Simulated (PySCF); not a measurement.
# C5H14N2: runs on many settings

Aim: see how C5H14N2 (`CCN(C)CCN`) answers to the choice of functional, basis, grid and SCF options.

Computed with PySCF 2.14.0, with density-fitted response routines of our own, on a single molecule in the gas phase. Atoms count from 0, in the outputs and in this text.

### 1 Starting geometry

21 atoms, charge 0, multiplicity 1; geometry from: GFN2-xTB.

Bonds of the start (Å): C0–C1 1.53, C1–N2 1.45, N2–C3 1.45, N2–C4 1.46, C4–C5 1.54, C5–N6 1.45, C0–H7 1.09, C0–H8 1.09, C0–H9 1.09, C1–H10 1.09, C1–H11 1.11, C3–H12 1.09, C3–H13 1.09, C3–H14 1.10, C4–H15 1.10, C4–H16 1.09, C5–H17 1.09, C5–H18 1.09, N6–H19 1.02, N6–H20 1.02.

### 2 Spin-spin couplings: OPBE/pcSseg-0

The job: settings as JSON, then the geometry in Å.

```
{"job": {"kind": "j", "xc": "OPBE", "basis": "pcSseg-0", "grid": 3}, "charge": 0, "multiplicity": 1}
C     -2.109489     1.520032     0.154210
C     -1.136794     0.617711     0.907008
N     -0.210220    -0.058596     0.012322
C     -0.875448    -1.063535    -0.792112
C      0.937060    -0.610834     0.716961
C      2.129304    -0.811199    -0.235586
N      2.469601     0.373695    -0.999561
H     -2.863183     0.945828    -0.377655
H     -2.618752     2.173466     0.858408
H     -1.565105     2.131197    -0.560985
H     -0.544300     1.242794     1.580788
H     -1.702300    -0.101678     1.526490
H     -1.666379    -0.597613    -1.374536
H     -0.163883    -1.506377    -1.485031
H     -1.313801    -1.867312    -0.178275
H      0.697621    -1.564086     1.219825
H      1.237688     0.107180     1.485922
H      1.918599    -1.612251    -0.948093
H      3.002296    -1.109670     0.351354
H      2.730670     1.124981    -0.367549
H      1.637896     0.683211    -1.494378
```

With the program's defaults for keys left out, this is: OPBE/pcSseg-0 indirect spin-spin coupling, non-relativistic, gas phase.

On the command line:

```
$ OMP_NUM_THREADS=1 python probes_run.py task.json out
```

One launch serves the whole session: the jobs run in the order shown.

Output:

```text
coarse grid: 16240 points
cycle   1  E = -307.5612170515  dE =  3.062e-01  |g| = 4.515e-01  |ddm| = 4.244e+00
cycle   2  E = -307.5072448027  dE =  5.397e-02  |g| = 6.670e-01  |ddm| = 1.779e+00
cycle   3  E = -307.6202985144  dE = -1.131e-01  |g| = 5.727e-02  |ddm| = 1.032e+00
cycle   4  E = -307.6207719587  dE = -4.734e-04  |g| = 3.775e-02  |ddm| = 1.219e-01
cycle   5  E = -307.6210744750  dE = -3.025e-04  |g| = 3.823e-03  |ddm| = 4.719e-02
cycle   6  E = -307.6210765821  dE = -2.107e-06  |g| = 2.447e-03  |ddm| = 9.242e-03
final grid: 235712 points
cycle   7  E = -307.5823050301  dE = -1.014e-04  |g| = 7.723e-03  |ddm| = 5.152e-02
cycle   8  E = -307.5822842818  dE =  2.075e-05  |g| = 1.252e-02  |ddm| = 2.295e-02
cycle   9  E = -307.5823182950  dE = -3.401e-05  |g| = 1.112e-03  |ddm| = 1.493e-02
cycle  10  E = -307.5823185883  dE = -2.933e-07  |g| = 2.542e-04  |ddm| = 2.086e-03
cycle  11  E = -307.5823186060  dE = -1.768e-08  |g| = 3.036e-05  |ddm| = 4.847e-04
cycle  12  E = -307.5823186062  dE = -2.588e-10  |g| = 1.613e-05  |ddm| = 8.809e-05
converged SCF energy = -307.5823186062

Indirect spin-spin couplings (Hz)
  i      j    bonds     total        FC       PSO       DSO        SD
  0 C    1 C    1     60.506    60.531    -0.238     0.212         -
  0 C    2 N    2     -5.751    -5.809     0.061    -0.015     0.012
  0 C    3 C    3     -0.228    -0.215    -0.021     0.008         -
  0 C    4 C    3      6.348     6.428    -0.016    -0.065         -
  0 C    5 C    4     -0.483    -0.461     0.024    -0.046         -
  0 C    7 H    1    119.634   117.377     1.475     0.781         -
  0 C    8 H    1    117.289   115.018     1.537     0.735         -
  0 C    9 H    1    121.849   119.684     1.386     0.779         -
  0 C   10 H    2     -8.033    -8.031     0.105    -0.106         -
  0 C   11 H    2     -4.478    -4.463     0.107    -0.122         -
  0 C   12 H    4     -0.464    -0.654    -0.114     0.304         -
  0 C   13 H    4      0.660     0.824     0.114    -0.278         -
  0 C   14 H    4      0.628     0.689     0.072    -0.134         -
  0 C   16 H    4      0.285     0.379     0.077    -0.171         -
  1 C    2 N    1    -10.774   -10.492     0.304    -0.123    -0.464
  1 C    3 C    2     -1.872    -1.689    -0.192     0.009         -
  1 C    4 C    2      0.189     0.460    -0.294     0.023         -
  1 C    5 C    3      5.913     5.971    -0.001    -0.057         -
  1 C    6 N    4     -0.574    -0.603     0.012     0.014     0.003
  1 C    7 H    2     -8.040    -8.019     0.073    -0.094         -
  1 C    8 H    2     -5.065    -5.120     0.141    -0.085         -
  1 C    9 H    2     -8.967    -9.013     0.112    -0.066         -
  1 C   10 H    1    130.211   128.240     0.856     1.116         -
  1 C   11 H    1    119.343   117.354     0.884     1.105         -
  1 C   12 H    3      0.767     0.782    -0.087     0.073         -
  1 C   13 H    3     10.023    10.349     0.148    -0.474         -
  1 C   14 H    3      2.401     2.394    -0.033     0.040         -
  1 C   15 H    3     -0.049     0.046    -0.047    -0.048         -
  1 C   16 H    3      4.038     3.941    -0.143     0.241         -
  1 C   17 H    4     -0.462    -0.287     0.114    -0.289         -
  2 N    3 C    1     -7.972    -7.677     0.281    -0.114    -0.463
  2 N    4 C    1    -11.075   -10.870     0.371    -0.126    -0.451
  2 N    5 C    2     -3.751    -3.708    -0.006    -0.024    -0.013
  2 N    6 N    3      0.941     1.006    -0.073     0.007     0.001
  2 N    7 H    3     -0.255    -0.214    -0.046    -0.006     0.011
  2 N    8 H    3     -6.875    -6.976    -0.035     0.141    -0.005
  2 N    9 H    3     -2.045    -1.956     0.005    -0.092    -0.002
  2 N   10 H    2      0.878     1.002    -0.098    -0.035     0.009
  2 N   11 H    2      1.115     1.197    -0.106     0.007     0.017
  2 N   12 H    2     -0.106     0.035    -0.135    -0.013     0.007
  2 N   13 H    2     -0.050     0.097    -0.137    -0.016     0.007
  2 N   14 H    2      0.823     0.943    -0.147     0.022     0.005
  2 N   15 H    2      0.598     0.675    -0.094     0.006     0.012
  2 N   16 H    2      0.633     0.757    -0.096    -0.039     0.012
  2 N   17 H    3     -0.885    -0.793    -0.068    -0.035     0.012
  2 N   18 H    3     -4.513    -4.611    -0.044     0.142     0.000
  2 N   19 H    4      0.183     0.182     0.013    -0.020     0.008
  2 N   20 H    4      0.599     0.779     0.042    -0.244     0.022
  3 C    4 C    2     -1.784    -1.603    -0.196     0.015         -
  3 C    5 C    3     -0.097    -0.102    -0.012     0.016         -
  3 C    6 N    4      0.228     0.212     0.003     0.007     0.005
  3 C    7 H    4      0.154     0.049    -0.106     0.211         -
  3 C    8 H    4     -0.312    -0.120     0.124    -0.316         -
  3 C   10 H    3      7.596     7.942     0.157    -0.504         -
  3 C   11 H    3      3.596     3.546    -0.024     0.075         -
  3 C   12 H    1    131.943   130.069     0.927     0.947         -
  3 C   13 H    1    131.319   129.435     0.926     0.958         -
  3 C   14 H    1    117.239   115.317     0.975     0.947         -
  3 C   15 H    3      4.275     4.194    -0.035     0.116         -
  3 C   16 H    3      7.115     7.451     0.153    -0.490         -
  3 C   18 H    4     -0.435    -0.263     0.127    -0.298         -
  3 C   20 H    5      0.205     0.052    -0.061     0.213         -
  4 C    5 C    1     55.471    55.649    -0.435     0.257         -
  4 C    6 N    2     -2.736    -2.959     0.248    -0.004    -0.020
  4 C    7 H    4     -0.466    -0.280     0.097    -0.284         -
  4 C    9 H    4     -0.445    -0.308     0.042    -0.180         -
  4 C   10 H    3      3.407     3.336    -0.147     0.217         -
  4 C   11 H    3      0.101     0.166    -0.074     0.009         -
  4 C   12 H    3      9.811    10.139     0.138    -0.465         -
  4 C   13 H    3      0.909     0.916    -0.124     0.117         -
  4 C   14 H    3      2.088     2.081    -0.039     0.045         -
  4 C   15 H    1    116.830   114.788     0.890     1.151         -
  4 C   16 H    1    129.454   127.396     0.873     1.185         -
  4 C   17 H    2     -5.160    -5.186     0.028    -0.001         -
  4 C   18 H    2     -1.235    -1.274     0.039    -0.001         -
  4 C   19 H    3      0.698     0.605     0.025     0.067         -
  4 C   20 H    3      1.813     1.835    -0.115     0.093         -
  5 C    6 N    1     -6.013    -5.598     0.185    -0.087    -0.512
  5 C   10 H    4      0.316     0.379     0.067    -0.129         -
  5 C   11 H    4     -0.289    -0.150     0.113    -0.252         -
  5 C   12 H    4      0.456     0.606     0.095    -0.245         -
  5 C   13 H    4     -0.327    -0.514    -0.167     0.354         -
  5 C   14 H    4      0.374     0.427     0.066    -0.119         -
  5 C   15 H    2     -2.819    -2.897     0.082    -0.004         -
  5 C   16 H    2     -7.860    -7.904     0.023     0.022         -
  5 C   17 H    1    132.467   130.473     0.920     1.073         -
  5 C   18 H    1    130.935   128.946     0.968     1.020         -
  5 C   19 H    2     -4.879    -4.701     0.095    -0.274         -
  5 C   20 H    2     -5.400    -5.321     0.125    -0.204         -
  6 N   15 H    3     -0.148    -0.344     0.026     0.178    -0.008
  6 N   16 H    3     -0.268    -0.302     0.022     0.008     0.005
  6 N   17 H    2     -1.666    -1.596    -0.148     0.050     0.028
  6 N   18 H    2     -0.185    -0.146    -0.131     0.071     0.020
  6 N   19 H    1    -53.592   -50.681    -2.665    -0.384     0.139
  6 N   20 H    1    -55.421   -52.985    -2.230    -0.393     0.187
  7 H    8 H    2    -14.625   -13.343     1.062    -2.343         -
  7 H    9 H    2    -13.766   -12.512     1.005    -2.259         -
  7 H   10 H    3      6.693     8.290     1.012    -2.609         -
  7 H   11 H    3      3.425     3.561    -0.094    -0.042         -
  7 H   12 H    5      0.794    -0.778    -1.233     2.805         -
  7 H   13 H    5     -0.657    -0.155     0.317    -0.819         -
  7 H   15 H    5     -0.500     0.009     0.376    -0.885         -
  7 H   16 H    5     -0.713    -0.039     0.508    -1.182         -
  7 H   17 H    6     -0.307     0.034     0.269    -0.610         -
  7 H   18 H    6     -0.539     0.001     0.440    -0.979         -
  7 H   19 H    7     -0.391     0.003     0.263    -0.657         -
  8 H    9 H    2    -14.656   -13.303     1.057    -2.410         -
  8 H   10 H    3      3.203     3.243    -0.140     0.100         -
  8 H   11 H    3      0.111     0.469     0.152    -0.511         -
  8 H   12 H    5     -0.987    -0.405     0.395    -0.977         -
  8 H   13 H    5     -1.024    -0.156     0.618    -1.485         -
  8 H   14 H    5     -0.718    -0.099     0.439    -1.058         -
  8 H   15 H    5     -0.569    -0.002     0.459    -1.026         -
  8 H   16 H    5     -0.325     0.003     0.252    -0.580         -
  8 H   17 H    6     -0.518     0.013     0.423    -0.954         -
  8 H   18 H    6     -0.339     0.144     0.396    -0.878         -
  8 H   19 H    7     -0.221     0.001     0.151    -0.373         -
  8 H   20 H    7     -0.181     0.009     0.159    -0.350         -
  9 H   10 H    3      1.075     1.433     0.116    -0.474         -
  9 H   11 H    3      5.739     7.308     1.060    -2.629         -
  9 H   12 H    5      0.341    -0.048    -0.422     0.811         -
  9 H   13 H    5     -0.425     0.014     0.245    -0.685         -
  9 H   14 H    5     -0.733    -0.015     0.508    -1.226         -
  9 H   15 H    5     -0.620     0.086     0.544    -1.250         -
  9 H   16 H    5     -0.235     0.013     0.128    -0.375         -
  9 H   17 H    6     -0.313    -0.002     0.213    -0.524         -
  9 H   18 H    6     -0.438     0.010     0.343    -0.790         -
  9 H   19 H    7      0.170     0.001    -0.192     0.361         -
  9 H   20 H    7      0.803     0.002    -0.582     1.382         -
 10 H   11 H    2    -12.614   -11.841     0.760    -1.534         -
 10 H   12 H    4     -1.108    -0.019     0.703    -1.791         -
 10 H   13 H    4     -0.327     0.795     0.799    -1.921         -
 10 H   14 H    4     -1.399    -0.487     0.615    -1.527         -
 10 H   15 H    4     -0.360    -0.008     0.166    -0.518         -
 10 H   16 H    4      0.579    -0.929    -1.349     2.857         -
 10 H   17 H    5     -0.727    -0.056     0.535    -1.206         -
 10 H   18 H    5     -0.330     0.011     0.293    -0.634         -
 10 H   19 H    6      0.327    -0.006    -0.312     0.644         -
 11 H   13 H    4     -1.618    -0.633     0.632    -1.618         -
 11 H   14 H    4      1.059     0.286    -0.783     1.555         -
 11 H   15 H    4      0.564     0.210    -0.462     0.815         -
 11 H   16 H    4     -0.187    -0.045    -0.013    -0.129         -
 11 H   17 H    5     -0.509     0.011     0.420    -0.939         -
 11 H   18 H    5     -0.557    -0.043     0.454    -0.968         -
 11 H   19 H    6     -0.511    -0.020     0.385    -0.876         -
 11 H   20 H    6     -0.579    -0.077     0.435    -0.938         -
 12 H   13 H    2    -14.676   -13.570     0.778    -1.884         -
 12 H   14 H    2    -12.363   -11.264     0.814    -1.914         -
 12 H   15 H    4     -1.627    -0.630     0.639    -1.637         -
 12 H   16 H    4     -0.191     0.932     0.796    -1.919         -
 12 H   17 H    5     -0.552    -0.144     0.239    -0.647         -
 12 H   18 H    5     -0.952    -0.096     0.636    -1.492         -
 12 H   19 H    6     -0.632    -0.001     0.375    -1.006         -
 12 H   20 H    6      0.284    -0.009    -0.230     0.523         -
 13 H   14 H    2    -12.552   -11.477     0.790    -1.865         -
 13 H   15 H    4      0.246     0.309    -0.136     0.073         -
 13 H   16 H    4     -1.122    -0.033     0.713    -1.802         -
 13 H   17 H    5      1.018    -0.801    -1.418     3.237         -
 13 H   18 H    5     -0.757    -0.296     0.361    -0.823         -
 13 H   19 H    6     -0.697    -0.013     0.386    -1.069         -
 13 H   20 H    6      0.954     0.007    -0.757     1.704         -
 14 H   15 H    4      0.991     0.193    -0.806     1.605         -
 14 H   16 H    4     -1.265    -0.426     0.561    -1.399         -
 14 H   18 H    5     -0.609    -0.069     0.428    -0.968         -
 14 H   19 H    6     -0.753     0.011     0.554    -1.318         -
 14 H   20 H    6     -0.461     0.002     0.380    -0.844         -
 15 H   16 H    2    -12.782   -12.087     0.726    -1.421         -
 15 H   17 H    3      1.615     1.595    -0.048     0.069         -
 15 H   18 H    3      0.336     0.410     0.045    -0.119         -
 15 H   19 H    4     -1.358    -0.445     0.668    -1.580         -
 15 H   20 H    4     -1.410    -0.416     0.639    -1.632         -
 16 H   17 H    3      5.487     6.986     1.009    -2.508         -
 16 H   18 H    3      2.667     2.599    -0.097     0.166         -
 16 H   19 H    4      0.590    -0.184    -0.717     1.491         -
 16 H   20 H    4     -0.604    -0.152     0.119    -0.571         -
 17 H   18 H    2    -14.551   -13.666     0.888    -1.773         -
 17 H   19 H    3      7.444     9.608     1.277    -3.441         -
 17 H   20 H    3      0.796     1.184     0.009    -0.397         -
 18 H   19 H    3      1.487     1.885     0.058    -0.456         -
 18 H   20 H    3      7.181     9.342     1.265    -3.426         -
 19 H   20 H    2     -8.987    -7.459     1.848    -3.376         -
```

Wall time 16 s (1 thread of Intel Xeon Platinum 8559C, shared host).

The basis is not made for couplings: without tight functions at the nuclei these values are rough.

A choice of the couplings up to four bonds, sorted by the number of bonds, with means over like pairs; isotopes 13C, 1H, 15N:

| pair | bonds | J (Hz) | Fermi contact (Hz) | dihedral (°) |
| --- | --- | --- | --- | --- |
| C5–H17 | 1 | 131.7 | 129.7 | – |
| C3–H12 | 1 | 126.8 | 124.9 | – |
| C1–H10 | 1 | 124.8 | 122.8 | – |
| C4–H15 | 1 | 123.1 | 121.1 | – |
| C0–H7 | 1 | 119.6 | 117.4 | – |
| C0–C1 | 1 | 60.5 | 60.5 | – |
| C4–C5 | 1 | 55.5 | 55.6 | – |
| N6–H19 | 1 | -54.5 | -51.8 | – |
| N2–C4 | 1 | -11.1 | -10.9 | – |
| H17–H18 | 2 | -14.6 | -13.7 | – |
| H7–H8 | 2 | -14.3 | -13.1 | – |
| H12–H13 | 2 | -13.2 | -12.1 | – |
| H15–H16 | 2 | -12.8 | -12.1 | – |
| H10–H11 | 2 | -12.6 | -11.8 | – |
| H19–H20 | 2 | -9.0 | -7.5 | – |
| C1–H7 | 2 | -7.4 | -7.4 | – |
| C0–H10 | 2 | -6.3 | -6.2 | – |
| C0–N2 | 2 | -5.8 | -5.8 | – |
| C0–C4 | 3 | 6.3 | 6.4 | 164 |
| C1–C5 | 3 | 5.9 | 6.0 | -158 |
| C3–H15 | 3 | 5.7 | 5.8 | – |
| C3–H10 | 3 | 5.6 | 5.7 | – |
| C1–H12 | 3 | 4.4 | 4.5 | – |
| C4–H12 | 3 | 4.3 | 4.4 | – |
| H17–H19 | 3 | 4.2 | 5.5 | – |
| H7–H10 | 3 | 3.4 | 4.1 | – |
| N2–H7 | 3 | -3.1 | -3.0 | – |

The spin-dipole term was solved for some atoms only; pairs without it lack that part.

Quadrupole couplings from the field gradients of the same density:

| atom | isotope | eQq/h (MHz) | η |
| --- | --- | --- | --- |
| N2 | 14N | -6.259 | 0.00 |
| N6 | 14N | -5.857 | 0.16 |

(Continued in part 2 of 4.)
